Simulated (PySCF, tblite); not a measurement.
# C₅H₆GeO₂Si: geometry, infrared bands and NMR shifts

What infrared bands and NMR shifts should C₅H₆GeO₂Si (`O=CC#CC#C[SiH2][O][GeH3]`) show?

The runs use tblite 0.8.0 and PySCF 2.14.0, with density-fitted response routines of our own; the level of theory stands in each step. All values are computed, except where a source is named. Atoms count from 0, in the outputs and in this text.

### 1 The molecule as given

15 atoms, charge 0, multiplicity 1; geometry from: force field or distance geometry start.

Bonds of the start (Å): O0–C1 1.29, C1–C2 1.43, C2–C3 1.23, C3–C4 1.42, C4–C5 1.21, C5–Si6 1.81, Si6–O7 1.71, O7–Ge8 1.78, C1–H9 1.08, Si6–H10 1.47, Si6–H11 1.48, Ge8–H12 1.55, Ge8–H13 1.56, Ge8–H14 1.54.

### 2 Optimising the geometry with GFN2-xTB

What the job is given:

```
{"job": {"kind": "relax", "xc": "GFN2-xTB", "basis": "xTB"}, "charge": 0, "multiplicity": 1}
O      5.980200    -1.182600     0.300300
C      5.273500    -0.190300    -0.132900
C      3.854300    -0.297700    -0.231900
C      2.633600    -0.374800    -0.335500
C      1.226100    -0.501900    -0.406600
C      0.021900    -0.621200    -0.484900
Si    -1.777600    -0.821300    -0.569200
O     -2.402600     0.681200    -1.078400
Ge    -3.737500     1.264200    -0.063500
H      5.748300     0.735400    -0.403600
H     -2.186300    -1.850300    -1.541800
H     -2.210500    -1.183700     0.795300
H     -4.121800     0.176100     0.975600
H     -5.001300     1.576600    -0.926900
H     -3.304700     2.598500     0.576100
```

Command:

```
$ OMP_NUM_THREADS=1 python probes_run.py task.json out
```

The driver reads the jobs from task.json and runs them one after another.

The program printed:

```text
step      E/eV     max force
  0    -692.18746    5.265
  1    -692.46060    5.142
  2    -692.63731    1.237
  3    -692.67711    1.082
  4    -692.74943    0.667
  5    -692.77979    0.458
  6    -692.79554    0.322
  7    -692.80834    0.383
  8    -692.82090    0.654
  9    -692.83387    0.483
 10    -692.84685    0.342
 11    -692.87245    0.342
 12    -692.88334    0.356
 13    -692.89843    0.339
 14    -692.91030    0.258
 15    -692.92304    0.276
 16    -692.93182    0.257
 17    -692.93798    0.158
 18    -692.94286    0.203
 19    -692.94876    0.207
 20    -692.95539    0.221
 21    -692.96132    0.187
 22    -692.96577    0.127
 23    -692.96847    0.125
 24    -692.97045    0.169
 25    -692.97294    0.194
 26    -692.97555    0.146
 27    -692.97746    0.104
 28    -692.97852    0.079
 29    -692.97933    0.097
 30    -692.98017    0.099
 31    -692.98095    0.070
 32    -692.98160    0.080
 33    -692.98226    0.082
 34    -692.98322    0.092
 35    -692.98455    0.116
 36    -692.98593    0.094
 37    -692.98695    0.072
 38    -692.98767    0.061
 39    -692.98836    0.089
 40    -692.98922    0.112
 41    -692.99027    0.105
 42    -692.99126    0.086
 43    -692.99213    0.072
 44    -692.99280    0.058
 45    -692.99326    0.058
 46    -692.99368    0.052
 47    -692.99423    0.074
 48    -692.99498    0.083
 49    -692.99584    0.075
 50    -692.99655    0.062
 51    -692.99701    0.064
 52    -692.99742    0.052
 53    -692.99793    0.062
 54    -692.99859    0.078
 55    -692.99928    0.076
 56    -692.99987    0.073
 57    -693.00031    0.071
 58    -693.00074    0.059
 59    -693.00122    0.065
 60    -693.00184    0.069
 61    -693.00241    0.061
 62    -693.00284    0.042
 63    -693.00319    0.039
 64    -693.00360    0.058
 65    -693.00416    0.069
 66    -693.00486    0.065
 67    -693.00561    0.057
 68    -693.00631    0.065
 69    -693.00664    0.074
 70    -693.00714    0.069
 71    -693.00750    0.050
 72    -693.00810    0.035
 73    -693.00831    0.049
 74    -693.00859    0.029
 75    -693.00876    0.034
 76    -693.00891    0.029
 77    -693.00906    0.026
 78    -693.00925    0.045
 79    -693.00946    0.038
 80    -693.00961    0.021
 81    -693.00969    0.019
 82    -693.00975    0.019
 83    -693.00982    0.028
 84    -693.00997    0.042
 85    -693.01020    0.046
 86    -693.01043    0.040
 87    -693.01056    0.019
 88    -693.01061    0.016
 89    -693.01066    0.018
 90    -693.01074    0.024
 91    -693.01084    0.028
 92    -693.01093    0.023
 93    -693.01098    0.013
 94    -693.01100    0.012
 95    -693.01103    0.012
 96    -693.01105    0.012
 97    -693.01108    0.020
 98    -693.01110    0.018
 99    -693.01112    0.012
100    -693.01113    0.009
```

Relaxation path: (not every step is listed)

| step | energy from step 0 (eV) | largest force (eV/Å) |
| --- | --- | --- |
| 0 | 0.0000 | 5.2652 |
| 1 | -0.2731 | 5.1415 |
| 2 | -0.4498 | 1.2369 |
| 3 | -0.4896 | 1.0819 |
| 4 | -0.5620 | 0.6674 |
| 5 | -0.5923 | 0.4580 |
| 6 | -0.6081 | 0.3225 |
| 7 | -0.6209 | 0.3826 |
| 8 | -0.6334 | 0.6541 |
| 16 | -0.7444 | 0.2567 |
| 24 | -0.7830 | 0.1694 |
| 32 | -0.7941 | 0.0801 |
| 40 | -0.8018 | 0.1116 |
| 48 | -0.8075 | 0.0826 |
| 56 | -0.8124 | 0.0732 |
| 64 | -0.8161 | 0.0580 |
| 72 | -0.8206 | 0.0350 |
| 80 | -0.8221 | 0.0211 |
| 88 | -0.8232 | 0.0164 |
| 95 | -0.8236 | 0.0122 |
| 96 | -0.8236 | 0.0124 |
| 97 | -0.8236 | 0.0195 |
| 98 | -0.8236 | 0.0181 |
| 99 | -0.8237 | 0.0120 |
| 100 | -0.8237 | 0.0087 |

Close pairs (by a distance rule), those that changed most:

| bond | before (Å) | after (Å) | change (Å) |
| --- | --- | --- | --- |
| O0–C1 | 1.293 | 1.204 | -0.089 |
| Si6–O7 | 1.705 | 1.623 | -0.082 |
| C3–C4 | 1.415 | 1.352 | -0.063 |
| Ge8–H13 | 1.562 | 1.500 | -0.062 |
| Ge8–H12 | 1.553 | 1.500 | -0.053 |
| Ge8–H14 | 1.542 | 1.494 | -0.047 |
| O7–Ge8 | 1.775 | 1.731 | -0.044 |
| C5–Si6 | 1.813 | 1.854 | +0.042 |

The end geometry stands in the next job.

### 3 Infrared spectrum with GFN2-xTB

What the job is given:

```
{"job": {"kind": "ir", "xc": "GFN2-xTB", "basis": "xTB"}, "charge": 0, "multiplicity": 1}
O      6.028069    -0.913423     0.145474
C      5.202142    -0.098799    -0.177974
C      3.799368    -0.305793    -0.225049
C      2.596495    -0.475172    -0.268925
C      1.257780    -0.653265    -0.327610
C      0.054913    -0.816941    -0.381034
Si    -1.774496    -1.099665    -0.486129
O     -2.440723     0.349455    -0.185003
Ge    -3.752185     1.463437     0.004852
H      5.484111     0.931795    -0.481605
H     -2.108320    -1.516924    -1.849448
H     -2.184108    -2.045920     0.552581
H     -4.626636     0.926899     1.099542
H     -4.471145     1.518650    -1.310621
H     -3.069679     2.743656     0.363382
```

The program printed:

```text
mode    cm-1     km/mol
  1       8.7      0.29
  2      11.5     13.00
  3      21.1      1.45
  4      52.1      3.39
  5      59.3      3.85
  6      68.0      2.86
  7      94.0      1.27
  8     155.9      3.82
  9     186.7      2.35
 10     238.7      6.35
 11     269.1      6.02
 12     407.3     38.45
 13     413.7      0.52
 14     423.6     25.37
 15     431.7      0.61
 16     505.6    100.76
 17     568.2     71.24
 18     588.5     82.37
 19     610.0     67.59
 20     618.5      7.22
 21     735.2   1152.52
 22     745.7    203.47
 23     770.4     61.76
 24     793.6    171.99
 25     802.4    232.68
 26     848.6    257.67
 27     891.1      1.40
 28     966.7    507.60
 29    1242.0      4.02
 30    1357.2     42.30
 31    1727.1    594.21
 32    1943.4     98.96
 33    2015.8    470.67
 34    2051.2    429.54
 35    2217.2    418.27
 36    2223.5    202.69
 37    2237.3    164.82
 38    2267.6     83.62
 39    2726.9    123.56
```

The strongest bands and the atoms that carry them (share of the mass-weighted mode):

| cm⁻¹ | km/mol | atoms |
| --- | --- | --- |
| 735 | 1152.5 | H14 22 %, H13 17 %, H12 17 %, H10 14 % |
| 802 | 232.7 | H13 46 %, H12 46 % |
| 849 | 257.7 | C1 40 %, C4 19 %, C5 18 % |
| 967 | 507.6 | O7 72 %, Si6 19 % |
| 1727 | 594.2 | C1 60 %, O0 39 % |
| 2016 | 470.7 | H13 49 %, H12 49 % |
| 2051 | 429.5 | H14 82 % |
| 2217 | 418.3 | H10 64 %, H11 31 % |

### 4 Nuclear shieldings: PBE0/pcSseg-1

Same as in step 3 but for these lines:

```diff
@@ -1,2 +1,2 @@
-{"job": {"kind": "ir", "xc": "GFN2-xTB", "basis": "xTB"}, "charge": 0, "multiplicity": 1}
+{"job": {"kind": "nmr", "xc": "PBE0", "basis": "pcSseg-1"}, "charge": 0, "multiplicity": 1}
 O      6.028069    -0.913423     0.145474
```

Level: GIAO PBE0/pcSseg-1 NMR shielding, non-relativistic, gas phase.

The program printed:

```text
coarse grid: 64920 points
cycle   1  E = -2709.6827643327  dE =  8.400e-01  |g| = 1.387e+00  |ddm| = 4.347e+00
cycle   2  E = -2708.8998485947  dE =  7.829e-01  |g| = 2.393e+00  |ddm| = 4.257e+00
cycle   3  E = -2709.9114962383  dE = -1.012e+00  |g| = 4.430e-01  |ddm| = 3.572e+00
cycle   4  E = -2709.9446499177  dE = -3.315e-02  |g| = 1.570e-01  |ddm| = 5.359e-01
cycle   5  E = -2709.9473626800  dE = -2.713e-03  |g| = 9.394e-02  |ddm| = 1.921e-01
cycle   6  E = -2709.9492921728  dE = -1.929e-03  |g| = 1.932e-02  |ddm| = 7.695e-02
cycle   7  E = -2709.9493722107  dE = -8.004e-05  |g| = 9.402e-03  |ddm| = 2.381e-02
cycle   8  E = -2709.9493910269  dE = -1.882e-05  |g| = 1.511e-03  |ddm| = 8.786e-03
cycle   9  E = -2709.9493913270  dE = -3.001e-07  |g| = 9.021e-04  |ddm| = 2.158e-03
final grid: 135656 points
cycle  10  E = -2709.9494277173  dE =  9.738e-07  |g| = 2.153e-03  |ddm| = 3.162e-03
cycle  11  E = -2709.9494217818  dE =  5.936e-06  |g| = 5.206e-03  |ddm| = 5.916e-03
cycle  12  E = -2709.9494289464  dE = -7.165e-06  |g| = 1.624e-04  |ddm| = 4.217e-03
cycle  13  E = -2709.9494289519  dE = -5.492e-09  |g| = 3.986e-05  |ddm| = 2.064e-04
cycle  14  E = -2709.9494289523  dE = -3.638e-10  |g| = 1.179e-05  |ddm| = 4.518e-05
converged SCF energy = -2709.9494289523

GIAO shielding tensors (ppm)
atom      isotropic    diamagn.    paramagn.     s11        s22        s33       span
  0 O     -432.241     393.777    -826.019  -1176.156   -530.754    410.186   1586.342
  1 C        6.013     250.786    -244.772    -87.802      3.173    102.670    190.472
  2 C      110.755     262.472    -151.717     13.912     27.390    290.963    277.051
  3 C       97.452     247.893    -150.440     41.081     44.867    206.409    165.328
  4 C       93.100     252.201    -159.100      4.819     10.677    263.805    258.986
  5 C       79.964     265.840    -185.876    -12.014      2.834    249.072    261.086
  6 Si     400.560     881.777    -481.217    357.000    381.360    463.320    106.320
  7 O      346.599     406.011     -59.412    259.386    375.237    405.174    145.788
  8 Ge    1410.196    2754.230   -1344.034   1300.958   1309.753   1619.876    318.918
  9 H       22.126      26.570      -4.443     19.341     20.835     26.203      6.862
 10 H       26.438      29.255      -2.816     22.783     25.209     31.323      8.539
 11 H       26.430      29.636      -3.206     22.679     25.205     31.405      8.725
 12 H       26.567      27.233      -0.666     19.681     22.594     37.426     17.745
 13 H       26.564      27.125      -0.561     19.709     22.590     37.393     17.684
 14 H       26.567      28.693      -2.126     19.406     22.883     37.413     18.007
```

It took 47 s on 1 thread of Arm Neoverse V1, shared host; peak memory 1.1 GiB.

The references, computed at this level on geometries of the same kind, shield at (ppm): 1H TMS 31.72, 13C TMS 186.9, 29Si TMS 349.2, 17O H2O 336.1, 73Ge GeMe4 1331. Their shielding less the atom's gives the shift. The references are single molecules in the gas phase, so shifts against H2O, NH3, PH3, H3PO4 or CFCl3 are not on the usual liquid scales and can be off by tens of ppm. Atoms listed in one row are averaged.

| atoms | environment | σ (ppm) | δ (ppm) |
| --- | --- | --- | --- |
| C1 | aldehyde carbonyl carbon | 6.0 | 180.9 |
| C5 | alkyne carbon | 80.0 | 107.0 |
| C4 | alkyne carbon | 93.1 | 93.8 |
| C3 | alkyne carbon | 97.5 | 89.5 |
| C2 | alkyne carbon | 110.8 | 76.2 |
| H9 | hydrogen on an aldehyde carbonyl carbon | 22.13 | 9.59 |
| H10, H11 | hydrogen on a silicon bonded to C, O | 26.43 | 5.28 |
| H12, H13, H14 | hydrogen on a germanium bonded to O | 26.57 | 5.15 |
| O0 | aldehyde oxygen | -432.2 | 768.3 |
| O7 | oxygen bonded to Ge, Si | 346.6 | -10.5 |
| Si6 | silicon bonded to C, O, 2 H | 400.6 | -51.4 |
| Ge8 | germanium bonded to O, 3 H | 1410 | -79 |

The run also stored atomic charges by several schemes (e):

| atoms | Mulliken | IAO | Hirshfeld | ESP fit |
| --- | --- | --- | --- | --- |
| O0 | -0.33 | -0.36 | -0.21 | -0.41 |
| C1 | 0.19 | 0.24 | 0.13 | 0.47 |
| C2 | -0.24 | -0.06 | -0.02 | -0.08 |
| C3 | 0.14 | 0.01 | 0.00 | -0.10 |
| C4 | 0.23 | -0.02 | -0.02 | 0.17 |
| C5 | -0.41 | -0.29 | -0.11 | -0.34 |
| Si6 | 0.88 | 1.04 | 0.42 | 0.71 |
| O7 | -0.83 | -0.86 | -0.32 | -0.43 |
| Ge8 | 0.58 | 0.77 | 0.42 | 0.46 |

Mayer bond orders: O0–C1 1.96, C1–C2 1.14, C2–C3 1.88, C3–C4 0.93, C4–C5 2.14, C5–Si6 0.93, Si6–O7 1.03, O7–Ge8 0.72.

### 5 Summary of results

| quantity | value |
| --- | --- |
| strongest single infrared mode (GFN2-xTB) | 735 cm⁻¹, 1153 km/mol |
| zero-point energy (GFN2-xTB) | 49.0 kcal/mol |
| 13C shifts against TMS (PBE0/pcSseg-1) | 180.9, 107.0, 93.8, 89.5, 76.2 ppm |
| 1H shifts against TMS (PBE0/pcSseg-1, means over atoms taken as alike) | 9.59, 5.28, 5.15 ppm |
| 17O shifts against H2O (PBE0/pcSseg-1) | 768.3, -10.5 ppm |
| 29Si shifts against TMS (PBE0/pcSseg-1) | -51.4 ppm |
| 73Ge shifts against GeMe4 (PBE0/pcSseg-1) | -79 ppm |

What this shows: Relaxing lowered the energy by 0.824 eV in 100 steps; the close pair that moved most is O0–C1, from 1.293 to 1.204 Å. All 39 modes are real, so the xTB geometry is a minimum. The strongest single mode, at 735 cm⁻¹, has its largest shares on H14, H13, H12 and H10 (the list is cut at 4 atoms). GFN2-xTB is a fitted tight-binding method: band positions and strengths are rough. Its intensities can rank the bands wrongly. C1 (aldehyde carbonyl carbon) lies farthest downfield among carbon, at 180.9 ppm; the double bond to the heteroatom, with no lone-pair donor beside it, deshields it most. The most deshielded hydrogen is H9 (hydrogen on an aldehyde carbonyl carbon), at 9.59 ppm: the formyl region, downfield of aromatic protons. At PBE0/pcSseg-1: Shielding is most anisotropic at O0 (span 1586 ppm, paramagnetic term -826 ppm). Spin-orbit coupling is left out, which matters for shieldings and couplings at and beside the heavy atoms.
